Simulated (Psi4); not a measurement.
**CH3Cl3Si (methyltrichlorosilane): B3LYP/cc-pVDZ**

What is the energy change on altering one bond length of CH3Cl3Si (methyltrichlorosilane) at B3LYP/cc-pVDZ? 

The results are computed with Psi4 1.11.

3 further runs of the same task are left out: 1 that didn't finish, 2 set aside as unsound or not needed.

**1. Starting point**

CH3Cl3Si has 8 atoms, charge 0, and is taken as a singlet. SMILES: `C[Si](Cl)(Cl)Cl`. The shape is that of a PBE0-D4/def2-TZVP optimisation.

Bond lengths: C1–Si2 1.841 Å, Si2–Cl3 2.039 Å, Si2–Cl4 2.039 Å, Si2–Cl5 2.039 Å, C1–H6 1.092 Å, C1–H7 1.092 Å, C1–H8 1.092 Å. Some angles: C1–Si2–Cl3 110.7°, C1–Si2–Cl4 110.7°, C1–Si2–Cl5 110.6°, Cl3–Si2–Cl4 108.3°, Cl3–Si2–Cl5 108.3°, Cl4–Si2–Cl5 108.3°, Si2–C1–H6 110.0°, Si2–C1–H7 110.0°, Si2–C1–H8 110.0°, H6–C1–H7 109.0°.

**2. Energy and gradient at B3LYP/cc-pVDZ**

The input, ch3cl3si.inp:

```
memory 1.6 GB

molecule molecule1 {
  0 1
  C
  Si 1 r2
  Cl 2 r3 1 a3
  Cl 2 r4 1 a4 3 d4
  Cl 2 r5 1 a5 3 d5
  H 1 r6 2 a6 4 d6
  H 1 r7 6 a7 2 d7
  H 1 r8 6 a8 7 d8

  r2 = 1.84066
  r3 = 2.038792
  a3 = 110.65057
  r4 = 2.038784
  a4 = 110.65206
  d4 = 120.00353
  r5 = 2.038879
  a5 = 110.64618
  d5 = -119.99857
  r6 = 1.091836
  a6 = 109.96661
  d6 = 59.96902
  r7 = 1.091886
  a7 = 108.97412
  d7 = -120.60704
  r8 = 1.091868
  a8 = 108.96984
  d8 = -118.79801
  symmetry c1
  no_reorient
  no_com
}

set puream true
set e_convergence 1e-09
set d_convergence 1e-08
set scf_type pk
set dft_radial_points 99
set dft_spherical_points 590

result, w = gradient('b3lyp/cc-pVDZ', return_wfn=True)
oeprop(w, 'DIPOLE', 'QUADRUPOLE', 'WIBERG_LOWDIN_INDICES', title='B3LYP')
```

Launch:

```sh
psi4 ch3cl3si.inp ch3cl3si.out -n 1
```

ch3cl3si.out:

```text
[...]
  Running in c1 symmetry.
[...]
  Nuclear repulsion =  440.297365594422615
[...]
  Multiplicity = 1
[...]
  Nalpha       = 37
  Nbeta        = 37
[...]
    Number of basis functions: 101
[...]
   @RKS iter   1: -1709.99357660056626    1.65412e-01   6.77858e-03 ADIIS/DIIS
[...]
   @RKS iter  10: -1710.23825353090479   -5.68434e-12   6.04334e-09 DIIS
[...]
    Orbital Energies [Eh]
    ---------------------
    Doubly Occupied:
       1A   -101.547333     2A   -101.547328     3A   -101.547314
       4A    -66.249890     5A    -10.202319     6A     -9.468194
       7A     -9.468152     8A     -9.468138     9A     -7.228139
      10A     -7.228133    11A     -7.228118    12A     -7.221915
      13A     -7.221911    14A     -7.221896    15A     -7.221843
      16A     -7.221840    17A     -7.221823    18A     -5.387763
      19A     -3.747724    20A     -3.747724    21A     -3.744071
      22A     -0.872251    23A     -0.832549    24A     -0.832532
      25A     -0.731354    26A     -0.531910    27A     -0.450970
      28A     -0.450967    29A     -0.412042    30A     -0.412036
      31A     -0.409197    32A     -0.356672    33A     -0.356668
      34A     -0.332497    35A     -0.332488    36A     -0.329859
[...]
  @RKS Final Energy: -1710.23825353090479
   => Energetics <=
    Nuclear Repulsion Energy =            440.2973655944226152
    One-Electron Energy =               -3238.4448556205829846
    Two-Electron Energy =                1178.4701173270461823
    DFT Exchange-Correlation Energy =     -90.5608808317904419
    Empirical Dispersion Energy =           0.0000000000000000
    VV10 Nonlocal Energy =                  0.0000000000000000
    Total Energy =                      -1710.2382535309047853
[...]
  -Total Gradient:
     Atom            X                  Y                   Z
    ------   -----------------  -----------------  -----------------
       1        0.000019478774    -0.000009852177     0.002072830526
       2        0.000034398578    -0.000010068329     0.008909507846
       3       -0.000004811310     0.016567295348    -0.006089547572
       4       -0.014353131796    -0.008289665423    -0.006089007909
       5        0.014327734797    -0.008270364449    -0.006075835466
       6       -0.005075872865     0.002931414917     0.002431310147
       7        0.005045807262     0.002916309486     0.002417237406
       8        0.000004697068    -0.005841517185     0.002425828949
[...]
 Multipole Moments:
 ------------------------------------------------------------------------------------
     Multipole            Electronic (a.u.)      Nuclear  (a.u.)        Total (a.u.)
 ------------------------------------------------------------------------------------
 L = 1.  Multiply by 2.5417464519 to convert [e a0] to [Debye]
 Dipole X            :          0.0000395            0.0002261            0.0002656
 Dipole Y            :         -0.0000995            0.0000107           -0.0000888
 Dipole Z            :          7.3900673           -8.2275239           -0.8374565
 Magnitude           :                                                    0.8374566
 L = 2.  Multiply by 1.3450342976 to convert [e a0^2] to [Debye ang]
 Quadrupole XX       :       -380.5732728          337.0915422          -43.4817306
 Quadrupole XY       :          0.0069856           -0.0064965            0.0004891
[...]
```

Run time: 86 s. Hardware: 1 thread of Intel Xeon 6975P-C (Granite Rapids), shared host; peak memory 0.79 GiB.

**3. The distorted shape**

The input, calc.in:

```
memory 1600 MB

molecule {
  0 1
  C     -0.326503     0.222316     2.184889
  Si     0.971297     0.699816     0.970089
  Cl     2.762797    -0.138084     1.465189
  Cl     0.065900    -0.429500    -2.402200
  Cl     1.203597     2.724916     0.924989
  H     -0.442103    -0.863284     2.199589
  H     -0.045903     0.563016     3.183589
  H     -1.280203     0.677116     1.909589
  units angstrom
  symmetry c1
}

set {
  basis cc-pVDZ
  puream true
  e_convergence 1e-09
  d_convergence 1e-08
  scf_type pk
  dft_radial_points 99
  dft_spherical_points 590
}

energy_value, wavefunction = gradient('b3lyp', return_wfn=True)
oeprop(wavefunction, 'LOWDIN_CHARGES', 'MULLIKEN_CHARGES', 'QUADRUPOLE', title='B3LYP')
```

Launch:

```sh
psi4 -i calc.in -o calc.out -n 1
```

calc.out:

```text
[...]
  Running in c1 symmetry.
[...]
  Nuclear repulsion =  377.672279406199436
[...]
  Multiplicity = 1
[...]
  Nalpha       = 37
  Nbeta        = 37
[...]
    Number of basis functions: 101
[...]
   @RKS iter   1: -1709.76145384797428   -4.47425e-02   7.26429e-03 DIIS/ADIIS
[...]
   @RKS iter  15: -1710.10531551814688   -4.18368e-11   4.29480e-09 DIIS
[...]
    Orbital Energies [Eh]
    ---------------------
    Doubly Occupied:
       1A   -101.592623     2A   -101.592611     3A   -101.474341
       4A    -66.296093     5A    -10.245738     6A     -9.512736
       7A     -9.512694     8A     -9.386734     9A     -7.272919
      10A     -7.272905    11A     -7.266788    12A     -7.266774
      13A     -7.265965    14A     -7.265951    15A     -7.149361
      16A     -7.140390    17A     -7.140376    18A     -5.431914
      19A     -3.792221    20A     -3.791423    21A     -3.788117
      22A     -0.900135    23A     -0.872517    24A     -0.771108
      25A     -0.712255    26A     -0.561021    27A     -0.484895
      28A     -0.478401    29A     -0.445412    30A     -0.439338
      31A     -0.405810    32A     -0.378225    33A     -0.377007
      34A     -0.366388    35A     -0.262720    36A     -0.245715
[...]
  @RKS Final Energy: -1710.10531551814688
   => Energetics <=
    Nuclear Repulsion Energy =            377.6722794061994364
    One-Electron Energy =               -3112.4209551819794797
    Two-Electron Energy =                1115.0670116888236407
    DFT Exchange-Correlation Energy =     -90.4236514311902795
    Empirical Dispersion Energy =           0.0000000000000000
    VV10 Nonlocal Energy =                  0.0000000000000000
    Total Energy =                      -1710.1053155181468810
[...]
  -Total Gradient:
     Atom            X                  Y                   Z
    ------   -----------------  -----------------  -----------------
       1        0.013148247110     0.008123180463     0.005234195364
       2        0.000403872648     0.002957976408     0.014670517412
       3       -0.007819840187     0.006993779556     0.004092329010
       4       -0.006984340928    -0.009101346539    -0.028080932611
       5        0.000750902237    -0.008709142822     0.007059205482
       6        0.001132822029     0.005992566124     0.000095363716
       7       -0.006126948372    -0.004213224708    -0.004678918924
       8        0.005493591185    -0.002044825973     0.001607676082
[...]
 Multipole Moments:
 ------------------------------------------------------------------------------------
     Multipole            Electronic (a.u.)      Nuclear  (a.u.)        Total (a.u.)
 ------------------------------------------------------------------------------------
 L = 1.  Multiply by 2.5417464519 to convert [e a0] to [Debye]
 Dipole X            :          5.4643416           -5.4243331            0.0400085
 Dipole Y            :          2.2348102           -1.6646394            0.5701708
 Dipole Z            :         -3.9255723            6.8330679            2.9074956
 Magnitude           :                                                    2.9631446
 L = 2.  Multiply by 1.3450342976 to convert [e a0^2] to [Debye ang]
 Quadrupole XX       :       -353.2406340          311.2327775          -42.0078565
 Quadrupole XY       :        -23.6342893           22.6098097           -1.0244796
[...]
  Mulliken Charges: (a.u.)
   Center  Symbol    Alpha    Beta     Spin     Total
       1     C     3.07569  3.07569  0.00000 -0.15138
       2    SI     6.73648  6.73648  0.00000  0.52705
       3    CL     8.55520  8.55520  0.00000 -0.11041
       4    CL     8.70734  8.70734  0.00000 -0.41467
       5    CL     8.55523  8.55523  0.00000 -0.11047
       6     H     0.45637  0.45637  0.00000  0.08725
       7     H     0.45731  0.45731  0.00000  0.08538
       8     H     0.45637  0.45637  0.00000  0.08725
   Total alpha = 37.00000, Total beta = 37.00000, Total charge = -0.00000
[...]
```

Wall time 87 s (1 thread of Intel Xeon 6975P-C (Granite Rapids), shared host); peak memory 0.84 GiB.

**4. Outcome**

At B3LYP/cc-pVDZ:

| quantity | value |
| --- | --- |
| first shape: total energy | -1710.23825 Eh |
| first shape: dipole moment | 2.13 D |
| first shape: HOMO energy | -8.73 eV |
| first shape: LUMO energy | 0.22 eV |
| first shape: HOMO–LUMO gap | 8.95 eV |
| first shape: largest force on an atom | 0.908 eV/Å |
| distorted shape: total energy | -1710.10532 Eh |
| distorted shape: dipole moment | 7.53 D |
| distorted shape: HOMO energy | -6.68 eV |
| distorted shape: LUMO energy | -4.85 eV |
| distorted shape: HOMO–LUMO gap | 1.83 eV |
| distorted shape: largest force on an atom | 1.560 eV/Å |
| energy change with the Si2–Cl4 bond stretched from 2.039 to 3.670 Å | 3.617 eV |

What this shows: One bond (distorted shape) is far stretched, which a spin-restricted single reference describes badly; a broken-symmetry solution may lie lower. With the Si2–Cl4 bond stretched from 2.039 to 3.670 Å the energy rises by 3.62 eV (83 kcal/mol). The first shape isn't relaxed at this level, so the change isn't measured from a minimum. A restricted reference can't describe the breaking bond well at this length. The largest force (first shape) is 0.91 eV/Å: the shape isn't a stationary point for this species at this level.
